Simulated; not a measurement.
**Si2Cl: a trial structure relaxed**

Where does this trial cell of Si2Cl go when cell and atoms are let free?

Computed with an electronic-structure code (DFT PBE, scalar-relativistic, plane waves, PAW, unless a step's input says otherwise).

### 1 The structure to begin with

The structure is cubic, space group Fd-3m (No. 227). Conventional cell: a = 8.506 Å, b = 8.506 Å, c = 8.506 Å, α = 90.00°, β = 90.00°, γ = 90.00°. Si (site symmetry -3m) is surrounded by 6 Si at 3.01 Å. Around Cl (site symmetry -43m) lie 12 Si at 3.53 Å and 4 Cl at 3.68 Å.

Coordinates:

```xyz
6
Lattice="0.0000 4.2530 4.2530 4.2530 0.0000 4.2530 4.2530 4.2530 0.0000" Properties=species:S:1:pos:R:3 pbc="T T T"
Si    1.0633    1.0633    1.0633
Si    1.0633    3.1898    3.1898
Si    3.1898    3.1898    1.0633
Si    3.1898    1.0633    3.1898
Cl    4.2530    4.2530    4.2530
Cl    6.3795    6.3795    6.3795
```

The cell is invented: species swapped into a database cell of NdMg2 (Fd-3m, No. 227), with Cl on the Nd sites and Si on the Mg sites. The dimensions are guesses.

### 2 Probe: one point on a coarse mesh

The input, input.yaml:

```yaml
crystal:
  lattice:
    - [0.0, 4.25301787, 4.25301787]
    - [4.25301787, 0.0, 4.25301787]
    - [4.25301787, 4.25301787, 0.0]
  atoms:
    - { symbol: Si, position: [0.125, 0.125, 0.125] }
    - { symbol: Si, position: [0.625, 0.125, 0.125] }
    - { symbol: Si, position: [0.125, 0.125, 0.625] }
    - { symbol: Si, position: [0.125, 0.625, 0.125] }
    - { symbol: Cl, position: [0.5, 0.5, 0.5] }
    - { symbol: Cl, position: [0.75, 0.75, 0.75] }
basis:
  ecutwfc: 420
kpoints:
  mp_grid: { grid: [4, 4, 4] }
hamiltonian:
  xc: pbe
scf:
  occupations: { method: gaussian, width: 0.1 }
  lower_state_search: "off"
output:
  forces: true
  stress: true
  eigenvalues: true
```

On the command line:

```sh
$ dft run input.yaml --threads 1 --pin off --max-ram 2560MiB --backend cpu --events-out ev --progress --plain --runs-dir out
```

Log, cut to the lines that bear on the results:

```text
[...]
SCF converged after 6 iterations
Free energy (F): -4697.230318 eV
[...]
E sigma→0 (E₀):  -4697.202925 eV
Entropy (-TS):   -0.054787 eV (-9.131 meV/atom)
Fermi energy:    3.495385 eV
[...]
--- Forces (eV/Å), atoms counted from 1 ---
  atom   1  Si     0.00000000     0.00000000     0.00000000
  atom   2  Si     0.00000000    -0.00000000     0.00000000
  atom   3  Si    -0.00000000     0.00000000    -0.00000000
  atom   4  Si    -0.00000000     0.00000000    -0.00000000
  atom   5  Cl     0.00000000     0.00000000     0.00000000
  atom   6  Cl    -0.00000000    -0.00000000    -0.00000000
[...]
--- Stress (GPa, compression-positive) ---
       -9.451188       0.000000       0.000000
        0.000000      -9.451188       0.000000
        0.000000       0.000000      -9.451188
  P = ⅓ Tr σ = -9.4512 GPa (-94.512 kbar)
--- Band table (eV; the first three rows and the last of 8) ---
  k-point 0: bands = ["-10.6534", "-10.2024", "-5.7535", "-1.6651", "-1.6651", "-1.6651", "-0.7954", "0.3819", "0.3819", "0.3819", "0.9252", "0.9252", "0.9252", "3.0324", "3.0324", "3.4335", "3.4335", "3.4335", "8.2788", "8.4292", "8.4292"]
[...]
```

Wall time 9.2 s (1 thread of Intel Xeon at 2.50GHz (Skylake/Cascade Lake), shared host); peak memory 0.4 GiB.

The probe gives pressure -9.5 GPa, largest force 0.00 eV/Å, gap on this mesh none (metal). A cheap, loose relaxation comes first.

### 3 Rough relaxation on the coarse mesh

Changes to input.yaml since step 2:

```diff
@@ -25 +25,6 @@
   eigenvalues: true
+relax:
+  adjacent_minimum: "off"
+  f_tol: 0.04
+  max_steps: 70
+  cell: { stress_tol: 0.4 }
```

On the command line:

```sh
$ dft run input.yaml --threads 1 --pin off --max-ram 2560MiB --backend cpu --events-out ev --progress --plain --runs-dir out
```

Log:

```text
Warning: RAYON_NUM_THREADS=1 ignored (pool sized by the plan → 1); use --threads N
Engine: dft, x86_64-unknown-linux-gnu
Pseudopotentials: kind: paw
Pseudopotential: Si, paw, valence charge 4, recommended cutoff 420 eV (normal), Si.paw
Pseudopotential: Cl, paw, valence charge 7, recommended cutoff 420 eV (normal), Cl.paw
Functional definition: PBE
  parameter kappa = 0.804
  parameter beta = 0.06672455060314922
  exchange = pbe_x(kappa = kappa, mu = beta*pi^2/3)
  correlation = pbe_c(beta = beta)
Crystal: 6 atoms, lattice volume = 153.859 Å³
Basis set: ecut = 420 eV, 2975 PW (Γ), exchange–correlation on 90×90×90 points (8 copies of the dense FFT grid, shifted against one another)
Bands: 21, of which v1, the nominal top of the filled ones, is band 15 counted from 1 (14 counted from 0)
Symmetry: 48 space group operations
Space group: Fd-3m (ITA 227), of the structure as read, at distance tolerance 5.4e-5 Å
k-points: 8 of 64
Non-local potential: Si, projectors of the file, l = 0: 2, l = 1: 2, l = 2: 2
Non-local potential: Cl, projectors of the file, l = 0: 2, l = 1: 2, l = 2: 2
PAW form: soft (Blöchl's): semilocal exchange-correlation on the pseudo side does not see the compensation charge
PAW one-centre angular grid: Si, 110 points (default); XC on 64 Gauss nodes
PAW one-centre angular grid: Cl, 110 points (default); XC on 64 Gauss nodes
Initial density: superposition of atomic densities (neutral atoms: chi_scale 0, normalization atom), corrected by the library's trained network
Initial wavefunctions: pseudopotential atomic-orbital guess
Functional: x = pbe(κ = 0.804, μ = 0.2195149727645171), c = pbe(β = 0.06672455060314922)
SCF iter   1: F=—  HF=-4697.236356 eV  |F-HF|=—  |Δ(HF+E_count)|=         —  Δρ=2.69e-3  dr2=3.13e-2  ethr=1.77e-3  ⟨swp⟩=7.4  Hψ=934  notcnv=0
preconditioner: auto → Kerker (q_TF=auto, 2.078 Å⁻¹)  [metal: Δε(μ)=0.039 eV  Ē_g=6.517 eV  σ=0.100 eV  W_gap=0.21  n_scr=14 (ndim 8)  ℏωp=16.4 eV  f_vac=0.000  D(μ)=11.67/eV (n_scr^D=136)]
SCF iter   2: F=—  HF=-4697.232946 eV  |F-HF|=—  |Δ(HF+E_count)|=   3.41e-3  Δρ=1.62e-3  dr2=1.31e-2  ethr=1.04e-4  ⟨swp⟩=1.0  Hψ=232  notcnv=0
SCF iter   3: F=—  HF=-4697.230288 eV  |F-HF|=—  |Δ(HF+E_count)|=   2.66e-3  Δρ=2.49e-4  dr2=1.62e-4  ethr=4.36e-5  ⟨swp⟩=2.6  Hψ=254  notcnv=0
SCF iter   4: F=—  HF=-4697.230276 eV  |F-HF|=—  |Δ(HF+E_count)|=   1.18e-5  Δρ=8.13e-5  dr2=2.68e-5  ethr=5.39e-7  ⟨swp⟩=2.2  Hψ=291  notcnv=0
SCF iter   5: F=—  HF=-4697.230318 eV  |F-HF|=—  |Δ(HF+E_count)|=   4.18e-5  Δρ=1.73e-5  dr2=5.38e-7  ethr=8.92e-8  ⟨swp⟩=3.0  Hψ=293  notcnv=0
SCF iter   6: F=-4697.230318 eV  HF=-4697.230318 eV  |F-HF|=4.83e-9  |Δ(HF+E_count)|=   4.71e-7  Δρ=3.08e-6  dr2=3.12e-8  ethr=3.33e-10  ⟨swp⟩=7.4  Hψ=839  notcnv=0
SCF 1 converged in 6 iterations: F = -4697.230318 eV  dr2 = 3.12e-8
relax step   1: F+E_penalty+E_count = -4697.23031839 eV  Δ(F+E_penalty+E_count) = +0.000e0 eV  max|allowed force component| = 1.581e-17 eV/Å  Δτ_max = 0.0000 Å  P = -9.451 GPa  Ω = 153.859 Å³  (6 SCF iters, dr2 threshold 1.00e-7 eV, accepted)
Crystal: 6 atoms, lattice volume = 132.436 Å³
Basis set: ecut = 420 eV, 2637 PW (Γ), exchange–correlation on 90×90×90 points (8 copies of the dense FFT grid, shifted against one another)
Initial density: handed on by an earlier stage of this run
Initial wavefunctions: those handed on with the density
iter 1 solved again at ethr=2.21e-3 eV; its pass at ethr=3.10e-3 eV (dr2=6.62e-1 eV) is discarded
SCF iter   1: F=—  HF=-4698.534194 eV  |F-HF|=—  |Δ(HF+E_count)|=         —  Δρ=1.19e-2  dr2=6.68e-1  ethr=2.21e-3  ⟨swp⟩=1.0  Hψ=1107  notcnv=0
preconditioner: auto → Kerker (q_TF=auto, 2.130 Å⁻¹)  [metal: Δε(μ)=0.029 eV  Ē_g=7.003 eV  σ=0.100 eV  W_gap=0.16  n_scr=14 (ndim 8)  ℏωp=17.7 eV  f_vac=0.000  D(μ)=11.23/eV (n_scr^D=136)]
SCF iter   2: F=—  HF=-4698.451270 eV  |F-HF|=—  |Δ(HF+E_count)|=   8.29e-2  Δρ=6.62e-3  dr2=2.40e-1  ethr=2.21e-3  ⟨swp⟩=1.0  Hψ=168  notcnv=0
SCF iter   3: F=—  HF=-4698.399769 eV  |F-HF|=—  |Δ(HF+E_count)|=   5.15e-2  Δρ=1.23e-3  dr2=7.30e-3  ethr=8.00e-4  ⟨swp⟩=1.6  Hψ=184  notcnv=0
SCF iter   4: F=—  HF=-4698.398619 eV  |F-HF|=—  |Δ(HF+E_count)|=   1.15e-3  Δρ=3.99e-4  dr2=2.46e-4  ethr=2.43e-5  ⟨swp⟩=2.6  Hψ=338  notcnv=0
SCF iter   5: F=—  HF=-4698.398701 eV  |F-HF|=—  |Δ(HF+E_count)|=   8.22e-5  Δρ=4.47e-5  dr2=4.33e-6  ethr=8.21e-7  ⟨swp⟩=2.8  Hψ=287  notcnv=0
SCF iter   6: F=-4698.398703 eV  HF=-4698.398703 eV  |F-HF|=2.12e-7  |Δ(HF+E_count)|=   2.08e-6  Δρ=1.39e-5  dr2=2.84e-7  ethr=2.00e-9  ⟨swp⟩=7.6  Hψ=854  notcnv=0
SCF 2 converged in 6 iterations: F = -4698.398703 eV  dr2 = 2.84e-7
relax step   2: F+E_penalty+E_count = -4698.39870320 eV  Δ(F+E_penalty+E_count) = -1.168e0 eV  max|allowed force component| = 1.677e-17 eV/Å  Δτ_max = 0.0000 Å  P = -7.581 GPa  Ω = 132.436 Å³  energy of the carried Pulay correction = +1.108e-3 eV  (6 SCF iters, dr2 threshold 6.00e-7 eV, accepted)
Crystal: 6 atoms, lattice volume = 113.100 Å³
Basis set: ecut = 420 eV, 2229 PW (Γ), exchange–correlation on 90×90×90 points (8 copies of the dense FFT grid, shifted against one another)
iter 1 solved again at ethr=2.55e-3 eV; its pass at ethr=3.10e-3 eV (dr2=7.65e-1 eV) is discarded
SCF iter   1: F=—  HF=-4699.236036 eV  |F-HF|=—  |Δ(HF+E_count)|=         —  Δρ=1.41e-2  dr2=7.77e-1  ethr=2.55e-3  ⟨swp⟩=1.0  Hψ=1094  notcnv=0
preconditioner: auto → none  [insulator: Δε(μ)=0.201 eV  Ē_g=7.729 eV  σ=0.100 eV  W_gap=0.57  n_scr=14 (ndim 8)  ℏωp=19.1 eV  f_vac=0.000  D(μ)=8.24/eV (n_scr^D=88)  ε∞_Penn≈7.1]
SCF iter   2: F=—  HF=-4699.068301 eV  |F-HF|=—  |Δ(HF+E_count)|=   1.68e-1  Δρ=4.66e-3  dr2=8.38e-2  ethr=2.55e-3  ⟨swp⟩=1.2  Hψ=172  notcnv=0
SCF iter   3: F=—  HF=-4699.049609 eV  |F-HF|=—  |Δ(HF+E_count)|=   1.87e-2  Δρ=8.07e-4  dr2=7.06e-4  ethr=2.79e-4  ⟨swp⟩=1.8  Hψ=274  notcnv=0
SCF iter   4: F=—  HF=-4699.049673 eV  |F-HF|=—  |Δ(HF+E_count)|=   6.37e-5  Δρ=1.21e-4  dr2=2.13e-5  ethr=2.35e-6  ⟨swp⟩=2.5  Hψ=263  notcnv=0
SCF iter   5: F=—  HF=-4699.049706 eV  |F-HF|=—  |Δ(HF+E_count)|=   3.32e-5  Δρ=3.53e-5  dr2=9.12e-7  ethr=7.09e-8  ⟨swp⟩=2.1  Hψ=269  notcnv=0
SCF iter   6: F=-4699.049707 eV  HF=-4699.049707 eV  |F-HF|=1.11e-8  |Δ(HF+E_count)|=   6.84e-7  Δρ=4.16e-6  dr2=1.26e-8  ethr=2.00e-9  ⟨swp⟩=7.4  Hψ=831  notcnv=0
SCF 3 converged in 6 iterations: F = -4699.049707 eV  dr2 = 1.26e-8
relax step   3: F+E_penalty+E_count = -4699.04970679 eV  Δ(F+E_penalty+E_count) = -6.510e-1 eV  max|allowed force component| = 2.698e-17 eV/Å  Δτ_max = 0.0000 Å  P = -2.336 GPa  Ω = 113.100 Å³  energy of the carried Pulay correction = +2.261e-3 eV  (6 SCF iters, dr2 threshold 6.00e-7 eV, accepted)
Crystal: 6 atoms, lattice volume = 106.211 Å³
Basis set: ecut = 420 eV, 2085 PW (Γ), exchange–correlation on 90×90×90 points (8 copies of the dense FFT grid, shifted against one another)
iter 1 solved again at ethr=4.43e-4 eV; its pass at ethr=3.10e-3 eV (dr2=1.33e-1 eV) is discarded
SCF iter   1: F=—  HF=-4699.113115 eV  |F-HF|=—  |Δ(HF+E_count)|=         —  Δρ=5.96e-3  dr2=1.31e-1  ethr=4.43e-4  ⟨swp⟩=1.0  Hψ=1064  notcnv=0
preconditioner: auto → none  [insulator: Δε(μ)=0.204 eV  Ē_g=8.144 eV  σ=0.100 eV  W_gap=0.60  n_scr=14 (ndim 8)  ℏωp=19.7 eV  f_vac=0.000  D(μ)=8.21/eV (n_scr^D=112)  ε∞_Penn≈6.9]
SCF iter   2: F=—  HF=-4699.081989 eV  |F-HF|=—  |Δ(HF+E_count)|=   3.11e-2  Δρ=1.88e-3  dr2=1.24e-2  ethr=4.36e-4  ⟨swp⟩=1.9  Hψ=228  notcnv=0
SCF iter   3: F=—  HF=-4699.078832 eV  |F-HF|=—  |Δ(HF+E_count)|=   3.16e-3  Δρ=3.71e-4  dr2=1.36e-4  ethr=4.13e-5  ⟨swp⟩=2.8  Hψ=266  notcnv=0
SCF iter   4: F=—  HF=-4699.078867 eV  |F-HF|=—  |Δ(HF+E_count)|=   3.43e-5  Δρ=2.72e-5  dr2=7.16e-7  ethr=4.54e-7  ⟨swp⟩=2.1  Hψ=293  notcnv=0
iter 5 did not close the SCF: its close was put off for the readings that it lacked (scf_convergence_deferred on its scf_iter line)
SCF iter   5: F=-4699.078867 eV  HF=-4699.078867 eV  |F-HF|=2.18e-8  |Δ(HF+E_count)|=   1.29e-7  Δρ=6.43e-6  dr2=5.20e-8  ethr=2.39e-9  ⟨swp⟩=2.0  Hψ=276  notcnv=0
SCF iter   6: F=-4699.078867 eV  HF=-4699.078867 eV  |F-HF|=7.64e-10  |Δ(HF+E_count)|=   8.38e-9  Δρ=1.07e-6  dr2=5.93e-10  ethr=1.73e-10  ⟨swp⟩=2.9  Hψ=645  notcnv=0
SCF 4 converged in 6 iterations: F = -4699.078867 eV  dr2 = 5.93e-10
relax step   4: F+E_penalty+E_count = -4699.07886688 eV  Δ(F+E_penalty+E_count) = -2.916e-2 eV  max|allowed force component| = 2.506e-17 eV/Å  Δτ_max = 0.0000 Å  P = +1.219 GPa  Ω = 106.211 Å³  energy of the carried Pulay correction = +2.714e-3 eV  (6 SCF iters, dr2 threshold 6.00e-7 eV, accepted)
Crystal: 6 atoms, lattice volume = 108.277 Å³
iter 1 solved again at ethr=4.39e-5 eV; its pass at ethr=3.10e-3 eV (dr2=1.32e-2 eV) is discarded
SCF iter   1: F=—  HF=-4699.089959 eV  |F-HF|=—  |Δ(HF+E_count)|=         —  Δρ=1.86e-3  dr2=1.32e-2  ethr=4.39e-5  ⟨swp⟩=1.0  Hψ=884  notcnv=0
preconditioner: auto → Kerker (q_TF=auto, 2.203 Å⁻¹)  [metal: Δε(μ)=0.016 eV  Ē_g=8.153 eV  σ=0.100 eV  W_gap=0.09  n_scr=14 (ndim 8)  ℏωp=19.5 eV  f_vac=0.000  D(μ)=9.12/eV (n_scr^D=112)]
SCF iter   2: F=—  HF=-4699.087269 eV  |F-HF|=—  |Δ(HF+E_count)|=   2.69e-3  Δρ=8.17e-4  dr2=2.63e-3  ethr=4.39e-5  ⟨swp⟩=1.0  Hψ=168  notcnv=0
SCF iter   3: F=—  HF=-4699.086567 eV  |F-HF|=—  |Δ(HF+E_count)|=   7.02e-4  Δρ=3.28e-4  dr2=2.99e-4  ethr=8.77e-6  ⟨swp⟩=2.0  Hψ=256  notcnv=0
SCF iter   4: F=—  HF=-4699.086518 eV  |F-HF|=—  |Δ(HF+E_count)|=   4.89e-5  Δρ=6.79e-5  dr2=4.73e-6  ethr=9.97e-7  ⟨swp⟩=2.6  Hψ=278  notcnv=0
SCF iter   5: F=-4699.086520 eV  HF=-4699.086520 eV  |F-HF|=9.90e-9  |Δ(HF+E_count)|=   2.04e-6  Δρ=9.37e-6  dr2=8.10e-8  ethr=2.00e-9  ⟨swp⟩=7.0  Hψ=874  notcnv=0
SCF 5 converged in 5 iterations: F = -4699.086520 eV  dr2 = 8.10e-8
relax step   5: F+E_penalty+E_count = -4699.08652024 eV  Δ(F+E_penalty+E_count) = -7.653e-3 eV  max|allowed force component| = 2.313e-17 eV/Å  Δτ_max = 0.0000 Å  P = +0.011 GPa  Ω = 108.277 Å³  energy of the carried Pulay correction = +2.575e-3 eV  (5 SCF iters, dr2 threshold 6.00e-7 eV, accepted)
Basis set: ecut = 420 eV, 2085 PW (Γ), exchange–correlation on 72×72×72 points (8 copies of the dense FFT grid, shifted against one another)
Initial wavefunctions: pseudopotential atomic-orbital guess (no wavefunctions were taken with the density)
iter 1 solved again at ethr=6.38e-7 eV; its pass at ethr=3.10e-3 eV (dr2=1.91e-4 eV) is discarded
SCF iter   1: F=—  HF=-4699.085616 eV  |F-HF|=—  |Δ(HF+E_count)|=         —  Δρ=7.29e-5  dr2=5.48e-7  ethr=6.38e-7  ⟨swp⟩=2.4  Hψ=1287  notcnv=0
preconditioner: auto → Kerker (q_TF=auto, 2.203 Å⁻¹)  [metal: Δε(μ)=0.014 eV  Ē_g=8.126 eV  σ=0.100 eV  W_gap=0.08  n_scr=14 (ndim 8)  ℏωp=19.5 eV  f_vac=0.000  D(μ)=8.85/eV (n_scr^D=112)]
SCF iter   2: F=—  HF=-4699.085652 eV  |F-HF|=—  |Δ(HF+E_count)|=   3.61e-5  Δρ=3.84e-5  dr2=1.63e-7  ethr=1.83e-9  ⟨swp⟩=2.0  Hψ=288  notcnv=0
SCF iter   3: F=—  HF=-4699.085653 eV  |F-HF|=—  |Δ(HF+E_count)|=   1.47e-6  Δρ=2.62e-6  dr2=5.63e-9  ethr=5.44e-10  ⟨swp⟩=2.0  Hψ=290  notcnv=0
SCF iter   4: F=-4699.085653 eV  HF=-4699.085653 eV  |F-HF|=2.64e-10  |Δ(HF+E_count)|=   2.66e-9  Δρ=7.98e-7  dr2=3.82e-10  ethr=1.28e-11  ⟨swp⟩=4.9  Hψ=660  notcnv=0
SCF 6 converged in 4 iterations: F = -4699.085653 eV  dr2 = 3.82e-10
relax step   6: F+E_penalty+E_count = -4699.08565334 eV  Δ(F+E_penalty+E_count) = +8.669e-4 eV  max|allowed force component| = 2.776e-17 eV/Å  Δτ_max = 0.0000 Å  P = +0.003 GPa  Ω = 108.277 Å³  stress off target by 2.68e-3 GPa  SCF on the basis re-selected at this cell (its energy is not comparable with the rows above)  (4 SCF iters)
basis re-selected at this cell: Δ(F+E_penalty+E_count) = +8.669e-4 eV, ΔP = -0.008 GPa vs the last step (what re-selecting the basis moved, of the pressure what is left beyond the Pulay correction that the steps carried, after the strain that the cell walked since its last selection, with what the two solves' SCF thresholds leave and, on support functions, any second-order correction that the steps lacked; it is no measure of the basis error at this ecutwfc). The dense FFT grid was sized anew with the basis: this SCF ran on 36×36×36 points, the steps before it on 45×45×45, so part of this shift can come from that change (see relax.cell in the input reference). This SCF's stress stands 2.68e-3 GPa from its target on what of the cell is left free (relax.cell.stress_tol is 4.00e-1 GPa) and its largest allowed force component is 2.78e-17 eV/Å (relax.f_tol is 4.00e-2 eV/Å): within both
SCF converged after 4 iterations
Free energy (F): -4699.085653 eV
Harris-Foulkes:  -4699.085653 eV  (|F-HF|=2.64e-10)
Internal energy: -4699.041417 eV  (E = F + TS)
E sigma→0 (E₀):  -4699.063535 eV
Entropy (-TS):   -0.044236 eV (-7.373 meV/atom)
Fermi energy:    7.211609 eV
--- Per-component energies (eV) ---
  E_band       = 45.487976
  E_kinetic    = 474.555800
  E_local      = -422.287611  (includes V_loc(G=0)·N_el)
  E_nonlocal   = 160.072057
  E_hartree    = 130.174426
  E_xc         = -432.718477
  E_vxc        = -427.797322  (∫ρ·V_xc dr)
  E_paw        = -3365.323765  (= ΣΔE_a)
  E_vpaw       = 0.596115  (= ΣTr[D̂ρ^β])
  E_aug_tail   = 0.000222  (compensation charges beyond the density's cutoff)
  E_ewald      = -1243.514070
  E_smearing   = -0.044236  (= −TS)
  E_closure    = -0.000000  (closes the sum)
  Σ components = -4699.085653   (vs F -4699.085653, Δ=0.00e0)
--- Forces (eV/Å), atoms counted from 1 ---
  atom   1  Si    -0.00000000     0.00000000    -0.00000000
  atom   2  Si    -0.00000000     0.00000000     0.00000000
  atom   3  Si     0.00000000     0.00000000     0.00000000
  atom   4  Si     0.00000000    -0.00000000    -0.00000000
  atom   5  Cl    -0.00000000     0.00000000    -0.00000000
  atom   6  Cl     0.00000000    -0.00000000     0.00000000
  max |Σ_I F_I| component: 2.31e-18 eV/Å
--- Stress (GPa, compression-positive) ---
        0.002684      -0.000000      -0.000000
       -0.000000       0.002684      -0.000000
       -0.000000      -0.000000       0.002684
  P = ⅓ Tr σ = 0.0027 GPa (0.027 kbar)
--- Band table (eV; the first three rows and the last of 8) ---
  k-point 0: bands = ["-8.6522", "-7.3731", "-3.2905", "1.4401", "2.1550", "2.1550", "2.1550", "2.4491", "2.4491", "2.4491", "3.4125", "3.4125", "3.4125", "6.1315", "6.1315", "7.4285", "7.4285", "7.4285", "12.0932", "14.4323", "14.4323"]
  k-point 1: bands = ["-8.4799", "-7.4929", "-3.3571", "-0.2423", "1.6137", "1.6137", "2.0202", "2.6161", "2.6161", "3.6241", "3.6241", "4.3443", "5.1263", "6.3363", "7.2099", "7.2099", "7.5126", "7.5126", "11.8749", "11.8749", "12.7140"]
  k-point 2: bands = ["-8.2358", "-7.6775", "-3.4502", "-1.0464", "1.5740", "1.5740", "1.9543", "1.9543", "2.8462", "3.8530", "4.6910", "4.6910", "5.6461", "6.7436", "6.7436", "8.7484", "9.2222", "9.2222", "10.0477", "10.0477", "10.4057"]
  k-point 7: bands = ["-7.9346", "-7.9346", "-2.6554", "-2.6554", "0.8469", "0.8469", "2.4505", "2.4505", "4.8413", "4.8413", "4.8686", "4.8686", "6.6094", "6.6094", "6.6660", "6.6660", "9.2052", "9.2052", "9.9646", "9.9646", "12.0921"]
--- Relaxed structure (5 steps of the walk, 5 accepted, 1 SCFs on fresh bases) ---
  F+E_penalty+E_count = -4699.08565334 eV   max|allowed force component| = 2.776e-17 eV/Å   (the final SCF, on the basis selected at the relaxed cell)
  cell:  # Å, volume = 108.2773 Å³
    - [-1.6305190976650777e-33, 3.7829958484910065, 3.7829958484910065]
    - [3.7829958484910065, -2.36934794815796e-33, 3.7829958484910065]
    - [3.7829958484910065, 3.7829958484910065, 1.2738430082238982e-34]
  atoms:
    - { symbol: Si, position: [0.125, 0.125, 0.125] }
    - { symbol: Si, position: [0.6250000000000001, 0.125, 0.12499999999999994] }
    - { symbol: Si, position: [0.125, 0.125, 0.6250000000000001] }
    - { symbol: Si, position: [0.125, 0.6250000000000001, 0.12499999999999994] }
    - { symbol: Cl, position: [0.5, 0.5, 0.5] }
    - { symbol: Cl, position: [0.75, 0.75, 0.75] }
```

Wall time 46 s (1 thread of Intel Xeon at 2.50GHz (Skylake/Cascade Lake), shared host); peak memory 0.42 GiB.

Step by step:

```
step  E - E(step 1) (eV/cell)  largest force component (eV/Å)  pressure (GPa)  volume (Å³)
   1                   0.0000                          0.0000           -9.45       153.86
   2                  -1.1684                          0.0000           -7.58       132.44
   3                  -1.8194                          0.0000           -2.34       113.10
   4                  -1.8485                          0.0000            1.22       106.21
   5                  -1.8562                          0.0000            0.01       108.28
   6                  -1.8553                          0.0000            0.00       108.28
```

Step 1 is the start. Step 6 repeats the geometry before it on a plane-wave basis chosen anew for that cell, so its energy need not be comparable with the rows above.

Lengths and angles in the start's conventional setting:

|  | before | after | change |
| --- | --- | --- | --- |
| a (Å) | 8.506 | 7.566 | -11.1 % |
| b (Å) | 8.506 | 7.566 | -11.1 % |
| c (Å) | 8.506 | 7.566 | -11.1 % |
| volume (Å³/atom) | 25.64 | 18.05 | -29.6 % |
| shortest distance (Å) | 3.007 | 2.675 | -11.1 % |
| space group (0.01 Å) | Fd-3m | Fd-3m | same |

Forces and stress were held to the start's 48 operations: a distortion of lower symmetry was not tested.

(Part 1 of 2 ends here.)
